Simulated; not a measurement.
**Co (hcp): energies of spin spirals**

Does Co (hcp) lower its energy by twisting its moments into a spiral? Whether the element takes this structure at low temperature is a separate question.

Method: DFT LDA, scalar-relativistic, plane waves, PAW.

2 further runs of the same task are left out: 1 that didn't finish, 1 set aside as unsound or not needed.

## 1. The system as given

It takes space group P6_3/mmc (No. 194, hexagonal). Conventional cell: a = 2.510 Å, b = 2.510 Å, c = 4.071 Å, α = 90.00°, β = 90.00°, γ = 120.00°. Around Co (site symmetry -6m2) lie 12 Co at 2.50 to 2.51 Å.

Coordinates:

```xyz
2
Lattice="2.5100 0.0000 0.0000 -1.2550 2.1737 0.0000 0.0000 0.0000 4.0712" Properties=species:S:1:pos:R:3 pbc="T T T"
Co    0.0000    1.4491    3.0534
Co    1.2550    0.7246    1.0178
```

The cell is the measured one, not relaxed. At LDA, an earlier run found -22.47 GPa for this cell of 11.106 Å³/atom (16×16×8 mesh), metallic, moments in the atoms' spheres Co 1.63 μB. The cell is stretched at this level.

## 2. Flat spin spiral, q = 0 Γ

File input.yaml:

```yaml
crystal:
  lattice:
    - [2.5100012721, 0.0, 0.0]
    - [-1.255000636, 2.1737248651, 0.0]
    - [0.0, 0.0, 4.0712220633]
  atoms:
    - { symbol: Co, position: [0.3333333333, 0.6666666667, 0.75], spin: 1.79, spin_axis: [1.0, 0.0, 0.0] }
    - { symbol: Co, position: [0.6666666667, 0.3333333333, 0.25], spin: 1.79, spin_axis: [1.0, 0.0, 0.0] }
basis:
  ecutwfc: 420
  ecutrho_ratio: 4
kpoints:
  mp_grid: { grid: [16, 16, 8] }
hamiltonian:
  xc: lda
scf:
  occupations: { method: gaussian, width: 0.05 }
output:
  forces: true
  stress: false
  eigenvalues: true
  populations: true
magnetization:
  noncollinear: true
  spin_orbit: false
  spin_spiral: { q: [0, 0, 0] }
```

Started as:

```sh
$ dft run input.yaml --threads 4 --pin off --max-ram 9216MiB --backend cpu --events-out ev --progress --plain --runs-dir out
```

Standard output (excerpt; [...] marks lines left out):

```text
Warning: RAYON_NUM_THREADS=4 ignored (pool sized by the plan → 4); use --threads N
[...]
Pseudopotentials: kind: paw
Pseudopotential: Co, paw, valence charge 17, recommended cutoff 420 eV (normal), Co.paw
Functional definition: SPW92
[...]
Crystal: 2 atoms, lattice volume = 22.213 Å³
Basis set: ecut = 420 eV, 415 PW (Γ)
Bands: 42, of which v1, the nominal top of the filled ones, is band 34 counted from 1 (33 counted from 0)
Symmetry: 24 space group operations
k-points: 150 of 2048
Spin spiral: q = (0, 0, 0) of the reciprocal vectors; moments are told in the frame that turns with it, a site's in that at the site
[...]
Starting moments: Σ|m| = 3.58 μB on 2 of 2 sites
[...]
SCF iter   1: F=—  HF=-10125.347568 eV  |F-HF|=—  |Δ(HF+E_count)|=         —  Δρ=6.34e-2  dr2=4.31e-1  dr2_m=1.29e-1  ethr=1.26e-3  |M|=3.17e0 ∫|m|=3.25e0 μB  |m|>n=0.0e0 m-floor=0.0e0 τ_xc=0.0e0  β_m=0.30  ⟨swp⟩=1.1  Hψ=27072  notcnv=0
[...]
spin-set hold released at iteration 7 (site moments contracting): the magnetisation degrees of freedom join the quasi-Newton model from the next iteration; the mixer history was flushed
[...]
SCF iter  12: F=-10125.370169 eV  HF=-10125.370169 eV  |F-HF|=5.07e-9  |Δ(HF+E_count)|=   1.32e-7  Δρ=1.44e-5  dr2=9.00e-10  dr2_m=1.06e-8  ethr=2.94e-10  |M|=3.14e0 ∫|m|=3.39e0 μB  |m|>n=0.0e0 m-floor=0.0e0 τ_xc=1.4e-24  ⟨swp⟩=8.1  Hψ=24412  notcnv=0
[...]
SCF converged after 12 iterations
Magnetization: |M| = 3.1432 μB,  M = (+3.1432, -0.0000, +0.0000) μB
Absolute magnetization: 3.3867 μB (∫|m|, with the PAW one-centre terms)
  site 0: m = (+1.6278, -0.0000, +0.0000) μB, |m| = 1.6278 μB  (R = 1.03 Å)
  site 1: m = (+1.6278, -0.0000, +0.0000) μB, |m| = 1.6278 μB  (R = 1.03 Å)
Free energy (F): -10125.370169 eV
[...]
E sigma→0 (E₀):  -10125.369312 eV
Entropy (-TS):   -0.001714 eV (-0.857 meV/atom)
Fermi energy:    17.729985 eV
[...]
--- Forces (eV/Å), atoms counted from 1 ---
  atom   1  Co     0.00000000     0.00000000     0.00000000
  atom   2  Co    -0.00000000     0.00000000    -0.00000000
[...]
--- Band table (eV; the first three rows and the last of 150) ---
[...]
--- Löwdin populations: 2 sites ---
  site symbol       q [e]
     0     Co     16.7864
     1     Co     16.7864
  spilling = 0.012563 (of n_electrons = 34.000000)
```

Wall time 14 s (4 threads of Arm Neoverse V2, shared host); peak memory 0.55 GiB.

Result: a metal on this mesh, moments in the atoms' spheres Co 1.63 μB.

## 3. Flat spin spiral, q = 1 M

Changes to input.yaml since step 2:

```diff
@@ -25,2 +25,2 @@
   spin_orbit: false
-  spin_spiral: { q: [0, 0, 0] }
+  spin_spiral: { q: [0.5, 0.0, 0.0] }
```

Started as:

```sh
$ dft run input.yaml --threads 4 --pin off --max-ram 9216MiB --backend cpu --events-out ev --progress --plain --runs-dir out
```

Standard output (excerpt; [...] marks lines left out):

```text
Warning: RAYON_NUM_THREADS=4 ignored (pool sized by the plan → 4); use --threads N
[...]
[... 3 set-up lines as earlier in the session ...]
[...]
Crystal: 2 atoms, lattice volume = 22.213 Å³
Basis set: ecut = 420 eV, 415 PW (Γ)
Bands: 42, of which v1, the nominal top of the filled ones, is band 34 counted from 1 (33 counted from 0)
Symmetry: 4 space group operations
k-points: 365 of 2048
Spin spiral: q = (0.5, 0, 0) of the reciprocal vectors; moments are told in the frame that turns with it, a site's in that at the site
[...]
Starting moments: Σ|m| = 3.58 μB on 2 of 2 sites
[...]
SCF iter   1: F=—  HF=-10125.002401 eV  |F-HF|=—  |Δ(HF+E_count)|=         —  Δρ=7.25e-2  dr2=5.67e-1  dr2_m=2.46e-1  ethr=1.68e-3  |M|=2.43e0 ∫|m|=2.76e0 μB  |m|>n=0.0e0 m-floor=0.0e0 τ_xc=1.7e-17  β_m=0.30  ⟨swp⟩=1.0  Hψ=94295  notcnv=0
[...]
SCF converged after 28 iterations
Magnetization: |M| = 1.6431 μB,  M = (+1.6429, +0.0260, +0.0000) μB
Absolute magnetization: 2.1628 μB (∫|m|, with the PAW one-centre terms)
  site 0: m = (+0.9086, +0.5439, +0.0000) μB, |m| = 1.0589 μB  (R = 1.03 Å)
  site 1: m = (+0.9253, -0.5149, +0.0000) μB, |m| = 1.0590 μB  (R = 1.03 Å)
Free energy (F): -10125.016167 eV
[...]
E sigma→0 (E₀):  -10125.012572 eV
Entropy (-TS):   -0.007190 eV (-3.595 meV/atom)
Fermi energy:    17.708498 eV
[...]
--- Forces (eV/Å), atoms counted from 1 ---
  atom   1  Co     0.02987303     0.01724720     0.00000000
  atom   2  Co    -0.02987317    -0.01724728    -0.00000000
[...]
--- Band table (eV; the first three rows and the last of 365) ---
[...]
--- Löwdin populations: 2 sites ---
  site symbol       q [e]
     0     Co     16.7884
     1     Co     16.7885
  spilling = 0.012446 (of n_electrons = 34.000000)
```

Run time: 79 s. Hardware: 4 threads of Arm Neoverse V2, shared host; peak memory 0.87 GiB.


## 4. Flat spin spiral, q = 1 K

Changes to input.yaml since step 3:

```diff
@@ -25,2 +25,2 @@
   spin_orbit: false
-  spin_spiral: { q: [0.5, 0.0, 0.0] }
+  spin_spiral: { q: [0.33333333, 0.33333333, 0.0] }
```

Started as:

```sh
$ dft run input.yaml --threads 4 --pin off --max-ram 9216MiB --backend cpu --events-out ev --progress --plain --runs-dir out
```

Standard output (excerpt; [...] marks lines left out):

```text
Warning: RAYON_NUM_THREADS=4 ignored (pool sized by the plan → 4); use --threads N
[...]
[... 3 set-up lines as earlier in the session ...]
[...]
Crystal: 2 atoms, lattice volume = 22.213 Å³
Basis set: ecut = 420 eV, 415 PW (Γ)
Bands: 42, of which v1, the nominal top of the filled ones, is band 34 counted from 1 (33 counted from 0)
[... 1 set-up line as earlier in the session ...]
k-points: 365 of 2048
Spin spiral: q = (0.33333333, 0.33333333, 0) of the reciprocal vectors; moments are told in the frame that turns with it, a site's in that at the site
[...]
Starting moments: Σ|m| = 3.58 μB on 2 of 2 sites
[...]
SCF converged after 18 iterations
Magnetization: |M| = 1.6156 μB,  M = (+1.6156, +0.0000, +0.0000) μB
Absolute magnetization: 1.9186 μB (∫|m|, with the PAW one-centre terms)
  site 0: m = (+0.9340, +0.0000, +0.0000) μB, |m| = 0.9340 μB  (R = 1.03 Å)
  site 1: m = (+0.9340, +0.0000, +0.0000) μB, |m| = 0.9340 μB  (R = 1.03 Å)
Free energy (F): -10124.999668 eV
[...]
E sigma→0 (E₀):  -10124.996791 eV
Entropy (-TS):   -0.005755 eV (-2.877 meV/atom)
Fermi energy:    17.747516 eV
[...]
--- Forces (eV/Å), atoms counted from 1 ---
  atom   1  Co     0.01132175    -0.00653662    -0.00000000
  atom   2  Co    -0.01132175     0.00653662     0.00000000
[...]
--- Band table (eV; the first three rows and the last of 365) ---
[...]
--- Löwdin populations: 2 sites ---
  site symbol       q [e]
     0     Co     16.7883
     1     Co     16.7883
  spilling = 0.012455 (of n_electrons = 34.000000)
```

Run time: 82 s. Hardware: 4 threads of Arm Neoverse V2, shared host; peak memory 0.87 GiB.

Result: a metal on this mesh, moments in the atoms' spheres Co 0.93 μB.

## 5. Flat spin spiral, q = 1 A

Changes to input.yaml since step 4:

```diff
@@ -25,2 +25,2 @@
   spin_orbit: false
-  spin_spiral: { q: [0.33333333, 0.33333333, 0.0] }
+  spin_spiral: { q: [0.0, 0.0, 0.5] }
```

Started as:

```sh
$ dft run input.yaml --threads 4 --pin off --max-ram 9216MiB --backend cpu --events-out ev --progress --plain --runs-dir out
```

Standard output (excerpt; [...] marks lines left out):

```text
Warning: RAYON_NUM_THREADS=4 ignored (pool sized by the plan → 4); use --threads N
[...]
[... 3 set-up lines as earlier in the session ...]
[...]
Crystal: 2 atoms, lattice volume = 22.213 Å³
Basis set: ecut = 420 eV, 415 PW (Γ)
Bands: 42, of which v1, the nominal top of the filled ones, is band 34 counted from 1 (33 counted from 0)
Symmetry: 12 space group operations
k-points: 150 of 2048
Spin spiral: q = (0, 0, 0.5) of the reciprocal vectors; moments are told in the frame that turns with it, a site's in that at the site
[...]
Starting moments: Σ|m| = 3.58 μB on 2 of 2 sites
[...]
SCF iter   1: F=—  HF=-10125.156857 eV  |F-HF|=—  |Δ(HF+E_count)|=         —  Δρ=6.89e-2  dr2=5.10e-1  dr2_m=8.58e-2  ethr=1.50e-3  |M|=2.80e0 ∫|m|=2.98e0 μB  |m|>n=0.0e0 m-floor=0.0e0 τ_xc=1.1e-17  β_m=0.30  ⟨swp⟩=1.0  Hψ=33649  notcnv=0
[...]
SCF converged after 12 iterations
Magnetization: |M| = 2.6088 μB,  M = (+2.6088, +0.0000, +0.0000) μB
Absolute magnetization: 2.8692 μB (∫|m|, with the PAW one-centre terms)
  site 0: m = (+1.3869, +0.0000, +0.0000) μB, |m| = 1.3869 μB  (R = 1.03 Å)
  site 1: m = (+1.3869, +0.0000, +0.0000) μB, |m| = 1.3869 μB  (R = 1.03 Å)
Free energy (F): -10125.136188 eV
[...]
E sigma→0 (E₀):  -10125.134702 eV
Entropy (-TS):   -0.002972 eV (-1.486 meV/atom)
Fermi energy:    17.746470 eV
[...]
--- Forces (eV/Å), atoms counted from 1 ---
  atom   1  Co     0.00000000     0.00000000     0.00000001
  atom   2  Co    -0.00000000    -0.00000000     0.00000001
[...]
--- Band table (eV; the first three rows and the last of 150) ---
[...]
--- Löwdin populations: 2 sites ---
  site symbol       q [e]
     0     Co     16.7870
     1     Co     16.7870
  spilling = 0.012532 (of n_electrons = 34.000000)
```

It took 23 s on 4 threads of Arm Neoverse V2, shared host; peak memory 0.55 GiB.

Read off: no gap, moments in the atoms' spheres Co 1.39 μB.

(Part 1 of 2 ends here.)
